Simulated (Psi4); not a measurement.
**SF6 (sulfur hexafluoride) at HF/jun-cc-pVDZ**

What is the vertical ionisation energy of SF6 (sulfur hexafluoride) at HF/jun-cc-pVDZ? The job is set up through a Python script.

The calculation is run with Psi4 1.11.

**1. Starting point**

SF6 has 7 atoms, charge 0, and is taken as a singlet. SMILES: `FS(F)(F)(F)(F)F`. Geometry: relaxed at PBE0-D4/def2-TZVP.

Bond lengths: F1–S2 1.565 Å, S2–F3 1.565 Å, S2–F4 1.565 Å, S2–F5 1.565 Å, S2–F6 1.565 Å, S2–F7 1.565 Å. Some angles: F1–S2–F3 90.0°, F1–S2–F4 90.0°, F1–S2–F5 180.0°, F1–S2–F6 90.0°, F1–S2–F7 90.0°, F3–S2–F4 180.0°, F3–S2–F5 90.0°, F3–S2–F6 90.0°, F3–S2–F7 90.0°, F4–S2–F5 90.0°.

**2. A single-point energy at HF/jun-cc-pVDZ**

run.py

```python
import psi4

psi4.set_memory(1600000000)
psi4.set_num_threads(1)
psi4.core.set_output_file('run.log', False)

molecule = psi4.geometry("""
F     -0.566040    -1.308390     0.646140
S      0.000000     0.000000     0.000000
F      1.164640     0.012530     1.045590
F     -1.164600    -0.012550    -1.045640
F      0.565990     1.308430    -0.646120
F     -0.879260     0.858880     0.969040
F      0.879260    -0.858900    -0.969010
symmetry c1
""")

psi4.set_options(dict(puream=True, scf_type='pk'))

E = psi4.energy('hf/jun-cc-pVDZ')
print('E =', round(E, 9))
```

Started as:

```
$ python run.py
```

run.log:

```text
[...]
  Running in c1 symmetry.
[...]
  Nuclear repulsion =  565.564093798421709
[...]
  Multiplicity = 1
[...]
  Nalpha       = 35
  Nbeta        = 35
[...]
    Number of basis functions: 130
[...]
   @RHF iter   1:  -993.73037697698066    8.02820e-01   6.74126e-03 ADIIS/DIIS
[...]
   @RHF iter   7:  -994.02415663656825   -3.94012e-08   2.56907e-07 DIIS
[...]
    Orbital Energies [Eh]
    ---------------------
    Doubly Occupied:
       1A    -92.484429     2A    -26.401872     3A    -26.401871
       4A    -26.401853     5A    -26.401853     6A    -26.401852
       7A    -26.401815     8A     -9.424887     9A     -7.112504
      10A     -7.112504    11A     -7.112504    12A     -1.861329
      13A     -1.728457    14A     -1.728456    15A     -1.728454
      16A     -1.672489    17A     -1.672488    18A     -1.117094
      19A     -0.936317    20A     -0.936316    21A     -0.936316
      22A     -0.841252    23A     -0.841252    24A     -0.841251
      25A     -0.739730    26A     -0.739729    27A     -0.735359
      28A     -0.735359    29A     -0.735358    30A     -0.721102
      31A     -0.721101    32A     -0.721101    33A     -0.689065
      34A     -0.689065    35A     -0.689065
[...]
  @RHF Final Energy:  -994.02415663656825
   => Energetics <=
    Nuclear Repulsion Energy =            565.5640937984217089
    One-Electron Energy =               -2506.3456949474548310
    Two-Electron Energy =                 946.7574445124648719
    Total Energy =                       -994.0241566365682502
[...]
 Multipole Moments:
 ------------------------------------------------------------------------------------
     Multipole            Electronic (a.u.)      Nuclear  (a.u.)        Total (a.u.)
 ------------------------------------------------------------------------------------
 L = 1.  Multiply by 2.5417464519 to convert [e a0] to [Debye]
 Dipole X            :          0.0000108            0.0000021            0.0000129
 Dipole Y            :         -0.0000091            0.0000000           -0.0000091
 Dipole Z            :          0.0000007            0.0000000            0.0000007
 Magnitude           :                                                    0.0000158
[...]
```

On the terminal:

```text
E = -994.024156637
```

Wall time 19 s (1 thread of AMD EPYC 7B13 (Zen 3), shared host); peak memory 0.83 GiB.

**3. The doublet cation, same level**

run.py

```python
import psi4

psi4.set_memory('1600 MB')
psi4.set_num_threads(1)
psi4.set_output_file('run.log', False)

molecule = psi4.geometry("""
1 2
F     -0.566040    -1.308390     0.646140
S      0.000000     0.000000     0.000000
F      1.164640     0.012530     1.045590
F     -1.164600    -0.012550    -1.045640
F      0.565990     1.308430    -0.646120
F     -0.879260     0.858880     0.969040
F      0.879260    -0.858900    -0.969010
symmetry c1
""")

psi4.set_options({
    'basis': 'jun-cc-pVDZ',
    'reference': 'uhf',
    'puream': True,
    'scf_type': 'pk',
    'maxiter': 100,
})

energy_value = psi4.energy("scf")
print(f'scf energy: {energy_value:.10f} Eh')
for k, v in sorted(psi4.core.scalar_variables().items()):
    print(f'{k:45s} {v:18.10f}')
```

Started as:

```
$ python run.py
```

run.log:

```text
[...]
  Running in c1 symmetry.
[...]
  Nuclear repulsion =  565.564093798421709
[...]
  Multiplicity = 2
[...]
  Nalpha       = 35
  Nbeta        = 34
[...]
    Number of basis functions: 130
[...]
   @UHF iter   1:  -993.05058370680752    1.48261e+00   6.89235e-03 DIIS/ADIIS
[...]
   @UHF iter  15:  -993.38588016089341   -4.65715e-07   9.57741e-07 DIIS
[...]
   @S^2 Observed:                7.815320335E-01
[...]
    Orbital Energies [Eh]
    ---------------------
    Alpha Occupied:
       1A    -92.761672     2A    -26.745231     3A    -26.745222
       4A    -26.745148     5A    -26.745143     6A    -26.654508
       7A    -26.654506     8A     -9.703150     9A     -7.391042
      10A     -7.391041    11A     -7.389458    12A     -2.162730
      13A     -2.055870    14A     -2.055809    15A     -2.004155
      16A     -1.975296    17A     -1.941000    18A     -1.402681
      19A     -1.241369    20A     -1.241345    21A     -1.198532
      22A     -1.182033    23A     -1.125611    24A     -1.125574
      25A     -1.074605    26A     -1.074552    27A     -1.057498
      28A     -1.051964    29A     -1.047207    30A     -1.009351
      31A     -0.998082    32A     -0.978098    33A     -0.978090
      34A     -0.962548    35A     -0.962530
[...]
  @UHF Final Energy:  -993.38588016089341
   => Energetics <=
    Nuclear Repulsion Energy =            565.5640937984217089
    One-Electron Energy =               -2486.3282842664179952
    Two-Electron Energy =                 927.3783103071028791
    Total Energy =                       -993.3858801608934073
  UHF NO Occupations:
  HONO-2 :   33  A 1.9951154
  HONO-1 :   34  A 1.9950928
  HONO-0 :   35  A 1.0000000
  LUNO+0 :   36  A 0.0049072
  LUNO+1 :   37  A 0.0048846
[...]
 Multipole Moments:
 ------------------------------------------------------------------------------------
     Multipole            Electronic (a.u.)      Nuclear  (a.u.)        Total (a.u.)
 ------------------------------------------------------------------------------------
 L = 1.  Multiply by 2.5417464519 to convert [e a0] to [Debye]
 Dipole X            :         -0.0000779            0.0000021           -0.0000758
 Dipole Y            :          0.0000559            0.0000000            0.0000559
 Dipole Z            :          0.0000968            0.0000000            0.0000968
 Magnitude           :                                                    0.0001351
[...]
```

The script printed:

```text
scf energy: -993.3858801609 Eh
CURRENT ENERGY                                   -993.3858801609
CURRENT REFERENCE ENERGY                         -993.3858801609
DD SOLVATION ENERGY                                 0.0000000000
HF KINETIC ENERGY                                 992.9702859638
HF POTENTIAL ENERGY                             -1986.3561661247
HF TOTAL ENERGY                                  -993.3858801609
HF VIRIAL RATIO                                     2.0004185364
NUCLEAR REPULSION ENERGY                          565.5640937984
ONE-ELECTRON ENERGY                             -2486.3282842664
PCM POLARIZATION ENERGY                             0.0000000000
PE ENERGY                                           0.0000000000
SCF ITERATION ENERGY                             -993.3858801609
SCF ITERATIONS                                     15.0000000000
SCF TOTAL ENERGY                                 -993.3858801609
TWO-ELECTRON ENERGY                               927.3783103071
```

It took 21 s on 1 thread of AMD EPYC 7B13 (Zen 3), shared host; peak memory 0.83 GiB.

**4. Summary of results**

Level: HF/jun-cc-pVDZ.

| quantity | value |
| --- | --- |
| singlet SF6: total energy | -994.02416 Eh |
| singlet SF6: dipole moment | 0.00 D |
| singlet SF6: HOMO energy | -18.75 eV |
| singlet SF6: LUMO energy | 2.00 eV |
| singlet SF6: HOMO–LUMO gap | 20.76 eV |
| doublet cation: total energy | -993.38588 Eh |
| doublet cation: HOMO energy (highest over α and β) | -23.33 eV |
| doublet cation: LUMO energy (lowest over α and β) | -16.02 eV |
| doublet cation: ⟨S²⟩ | 0.782 |
| vertical ionisation energy (to the doublet cation) | 17.368 eV |

**Reading.** Removing an electron at fixed nuclei costs 17.37 eV (1676 kJ/mol). −ε(HOMO) before ionisation, 18.75 eV, is 1.38 eV above this ionisation energy.
